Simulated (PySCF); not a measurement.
# InHCl (SMILES [Cl][InH]): UCCSD(T)/STO-6G

What is the energy change on altering one bond length of InHCl at UCCSD(T)/STO-6G? The job is set up through a Python script.

Program for the calculation: PySCF 2.14.0.

9 further runs of the same task are left out: 9 set aside as unsound or not needed.

### Step 1. The structure to begin with

The species is InHCl (3 atoms), meant as a doublet with charge 0. As SMILES, `[Cl][InH]`. Geometry: relaxed at PBE0-D4/def2-TZVP.

Bond lengths: Cl1–In2 2.365 Å, In2–H3 1.773 Å. Angles: Cl1–In2–H3 115.3°.

### Step 2. A single-point energy at UCCSD(T)/STO-6G

Input file run.py:

```python
from pyscf import gto, cc

molecule = gto.Mole()
molecule.atom = '''
Cl      -1.649800       0.396800      -0.867400
In       0.409500       0.542400       0.286100
H        1.229400      -1.003900       0.568100
'''
molecule.spin = 1
molecule.max_memory = 1860
molecule.verbose = 3
molecule.basis = 'sto-6g'
molecule.build()

hf = molecule.UHF()
hf.conv_tol = 1e-10
hf.kernel()
if not hf.converged:
    hf = hf.newton().run(hf.mo_coeff, hf.mo_occ)

mycc = cc.CCSD(hf, frozen=23)
mycc.kernel()
e_t = mycc.ccsd_t()
energy = mycc.e_tot + e_t
print('E(%s) = %.9f' % ('CCSD(T)', energy))
```

Started as:

```console
$ OMP_NUM_THREADS=1 python run.py
```

Log:

```text
converged SCF energy = -6171.26276296408  <S^2> = 0.75351173  2S+1 = 2.0035087
E(UCCSD) = -6171.293847757807  E_corr = -0.031084793731187
UCCSD(T) correction = -0.000816934430116739
E(CCSD(T)) = -6171.294664692
```

It took 2.8 s on 1 thread of Arm Neoverse V1, shared host; peak memory 0.12 GiB.

### Step 3. The distorted shape

Input file input.xyz:

```xyz
3
ClHIn
Cl    -2.633657     2.252316    -1.205792
In    -0.574357     2.397916    -0.052292
H      1.229400    -1.003900     0.568100
```

Input file job.py:

```python
from pyscf import gto, scf, cc

system = gto.M(
    atom='input.xyz',
    verbose=3,
    spin=1,
    basis='sto-6g',
    max_memory=1860,
    charge=0,
)

myscf = scf.UHF(system)
myscf.conv_tol = 1e-10
myscf.kernel()
if not myscf.converged:
    myscf = myscf.newton().run(myscf.mo_coeff, myscf.mo_occ)

mycc = cc.CCSD(myscf, frozen=23)
mycc.kernel()
e_t = mycc.ccsd_t()
etot = mycc.e_tot + e_t
print('E = %.10f Eh' % etot)
```

Started as:

```console
$ OMP_NUM_THREADS=1 python job.py
```

Log:

```text
converged SCF energy = -6171.1613333671  <S^2> = 0.79285212  2S+1 = 2.0424026
E(UCCSD) = -6171.200657298686  E_corr = -0.03932393158319176
UCCSD(T) correction = -0.000857692194459567
E = -6171.2015149909 Eh
```

Wall time 2.7 s (1 thread of Arm Neoverse V1, shared host); peak memory 0.12 GiB.

### Step 4. Outcome

At UCCSD(T)/STO-6G, 23 core orbitals frozen:

| quantity | value |
| --- | --- |
| first shape: total energy | -6171.29466 Eh |
| first shape: dipole moment (Hartree–Fock density) | 4.17 D |
| first shape: HOMO energy (Hartree–Fock orbitals) (highest over α and β) | -5.66 eV |
| first shape: LUMO energy (Hartree–Fock orbitals) (lowest over α and β) | 4.56 eV |
| first shape: correlation energy (23 core orbitals frozen) | -31.9 mEh |
| first shape: (T) correction | -0.82 mEh |
| first shape: ⟨S²⟩ of the reference determinant | 0.754 |
| first shape: T1 diagnostic | 0.009 |
| distorted shape: total energy | -6171.20151 Eh |
| distorted shape: dipole moment (Hartree–Fock density) | 3.34 D |
| distorted shape: HOMO energy (Hartree–Fock orbitals) (highest over α and β) | -5.17 eV |
| distorted shape: LUMO energy (Hartree–Fock orbitals) (lowest over α and β) | 5.30 eV |
| distorted shape: correlation energy (23 core orbitals frozen) | -40.2 mEh |
| distorted shape: (T) correction | -0.86 mEh |
| distorted shape: ⟨S²⟩ of the reference determinant | 0.793 |
| distorted shape: T1 diagnostic | 0.020 |
| energy change with the In2–H3 bond stretched from 1.773 to 3.900 Å | 2.535 eV |

In words: With the In2–H3 bond stretched from 1.773 to 3.900 Å the energy rises by 2.53 eV (58 kcal/mol). The first shape isn't relaxed at this level, so the change isn't measured from a minimum. The minimal basis adds a large error of its own. Mulliken charges (first shape) of the mean-field density run from -0.51 on Cl1 to +0.70 on In2; they depend strongly on the basis. The triples (first shape) make up 2.6 % of the correlation energy. Relativity is left out (first shape) although the molecule holds a heavy atom. The triples (distorted shape) make up 2.1 % of the correlation energy. Relativity is left out (distorted shape) although the molecule holds a heavy atom.
